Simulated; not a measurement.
**Molecular dynamics of V$_{2}$Cu$_{5}$Te$_{6}$Se$_{2}$, charge -1**

input.yaml

```yaml
crystal:
  lattice:
    - [-4.123397, -2.380645, 6.907953]
    - [4.123397, -2.380645, 6.907953]
    - [0.0, 4.761289, 6.907953]
  atoms:
    - { symbol: V, position: [-0.00563868, 0.02187437, -0.00636265] }
    - { symbol: Cu, position: [0.76163608, 0.1761876, 0.30196257] }
    - { symbol: Cu, position: [0.29986485, 0.71469837, 0.20594899] }
    - { symbol: Cu, position: [0.20682059, 0.3005734, 0.76347202] }
    - { symbol: Te, position: [0.02051841, 0.28794051, 0.64129692] }
    - { symbol: Te, position: [0.17698832, 0.6660829, 0.01420975] }
    - { symbol: Te, position: [0.62538877, 0.05751283, 0.19552528] }
    - { symbol: Se, position: [0.13022466, 0.08608494, 0.12846115] }
    - { symbol: V, position: [0.53083961, 0.46788897, 0.4908908] }
    - { symbol: Cu, position: [0.68294108, 0.27588028, 0.8130875] }
    - { symbol: Cu, position: [0.8213307, 0.66650017, 0.23829427] }
    - { symbol: Te, position: [0.6875459, 0.53324277, 0.11482014] }
    - { symbol: Te, position: [0.55871879, 0.1146066, 0.70520942] }
    - { symbol: Te, position: [0.17855058, 0.68511006, 0.56188437] }
    - { symbol: Se, position: [0.58626975, 0.61604539, 0.60526281] }
total_charge: -1
basis:
  ecutwfc: 420.0
kpoints:
  mp_grid: { grid: [1, 1, 1] }
hamiltonian:
  xc: pbe
scf:
  occupations: { method: fermi_dirac, width: 0.05 }
  lower_state_search: "off"
md:
  timestep: 3
  n_steps: 220
  ensemble: nvt_nose_hoover
  temperature: 650.0
  initial_velocities: maxwell_boltzmann
  seed: 409154
  nose_hoover: { tau: 100.0, chain_length: 3 }
```

Run as:

```bash
$ dft run input.yaml --threads 1 --pin off --max-ram 3072MiB --backend cpu --events-out ev --progress --plain --runs-dir out
```

It goes on from the last frame of an earlier run, with new velocities.

Output, in part (step lines):

```
md step     0: t =     0.00 fs  T =   650.0 K  F+E_penalty+E_count = -91759.90188324 eV  E_kin = 1.176266 eV  conserved = -91758.72561725 eV  (22 SCF iters)
md step     1: t =     3.00 fs  T =   643.4 K  F+E_penalty+E_count = -91759.88975505 eV  E_kin = 1.164238 eV  conserved = -91758.72551991 eV  (14 SCF iters)
md step     2: t =     6.00 fs  T =   633.2 K  F+E_penalty+E_count = -91759.87131148 eV  E_kin = 1.145951 eV  conserved = -91758.72538851 eV  (14 SCF iters)
md step     3: t =     9.00 fs  T =   620.8 K  F+E_penalty+E_count = -91759.84852673 eV  E_kin = 1.123384 eV  conserved = -91758.72524880 eV  (14 SCF iters)
md step     4: t =    12.00 fs  T =   607.1 K  F+E_penalty+E_count = -91759.82355502 eV  E_kin = 1.098708 eV  conserved = -91758.72512030 eV  (13 SCF iters)
md step     5: t =    15.00 fs  T =   593.5 K  F+E_penalty+E_count = -91759.79843277 eV  E_kin = 1.073987 eV  conserved = -91758.72501242 eV  (7 SCF iters)
md step     6: t =    18.00 fs  T =   580.8 K  F+E_penalty+E_count = -91759.77490915 eV  E_kin = 1.051002 eV  conserved = -91758.72492780 eV  (5 SCF iters)
md step     7: t =    21.00 fs  T =   569.8 K  F+E_penalty+E_count = -91759.75438912 eV  E_kin = 1.031192 eV  conserved = -91758.72486525 eV  (6 SCF iters)
[... lines left out ...]
md step   220: t =   660.00 fs  T =   771.8 K  F+E_penalty+E_count = -91759.38402680 eV  E_kin = 1.396752 eV  conserved = -91758.72528200 eV  (14 SCF iters)
```

The steps, from the saved trajectory:

```tsv
time (fs)	T (K)	potential energy less start (eV)	conserved less start (meV/atom)
0.0	650	0.000	0.00
21.0	570	0.147	0.05
42.0	565	0.168	0.03
63.0	572	0.182	0.03
84.0	576	0.215	0.05
105.0	613	0.212	0.03
126.0	584	0.353	0.05
147.0	632	0.384	0.09
168.0	876	0.116	0.00
189.0	897	0.257	0.10
210.0	939	0.301	0.04
231.0	800	0.607	0.07
252.0	585	1.015	0.13
273.0	648	0.921	0.10
294.0	794	0.684	0.05
315.0	797	0.684	0.04
336.0	645	0.938	0.10
357.0	638	0.921	0.09
378.0	763	0.629	0.01
399.0	576	0.847	0.07
420.0	418	1.024	0.10
441.0	503	0.775	0.04
462.0	531	0.631	-0.01
483.0	409	0.789	0.07
504.0	476	0.633	-0.03
525.0	405	0.750	0.03
546.0	407	0.756	0.05
567.0	558	0.527	0.01
588.0	672	0.395	0.01
609.0	665	0.493	0.02
630.0	525	0.824	0.11
651.0	669	0.655	0.05
```

All steps were run. The conserved energy stayed within 0.13 meV per atom of its start (net change 0.022 meV per atom), so the integration is sound. The mean temperature of the second half is 15 % below the set value. A run of 0.66 ps of so small a system gives no equilibrium averages. Limits of this set-up: coarse k mesh, magnetic elements without spin, charged cell in a uniform background, uncorrected.

Mean squared displacements from the first frame to the last, about the centre of mass: V 0.03 Å², Cu 1.11 Å², Te 0.52 Å², Se 0.77 Å².

Last frame:

```xyz
15
Lattice="-4.1234 -2.3806 6.9080 4.1234 -2.3806 6.9080 0.0000 4.7613 6.9080" Properties=species:S:1:pos:R:3
V 0.215 0.018 0.086
Cu -1.763 -1.144 8.185
Cu 3.376 -0.429 8.504
Cu 0.426 2.382 8.998
Te 0.141 2.370 6.257
Te 2.103 -1.256 6.474
Te -2.117 -1.108 5.538
Se 0.523 0.053 2.392
V -0.351 -0.080 10.457
Cu -2.440 1.340 11.654
Cu -0.528 -2.289 12.012
Te -0.406 -2.573 9.553
Te -2.046 1.300 9.098
Te 2.049 0.702 10.296
Se -0.871 0.074 12.718
```

Run time: 18 min on 1 thread of Intel(R) Xeon(R) Platinum 8259CL CPU @ 2.50GHz (Skylake/Cascade Lake) (shared host), peak memory 0.74 GiB.
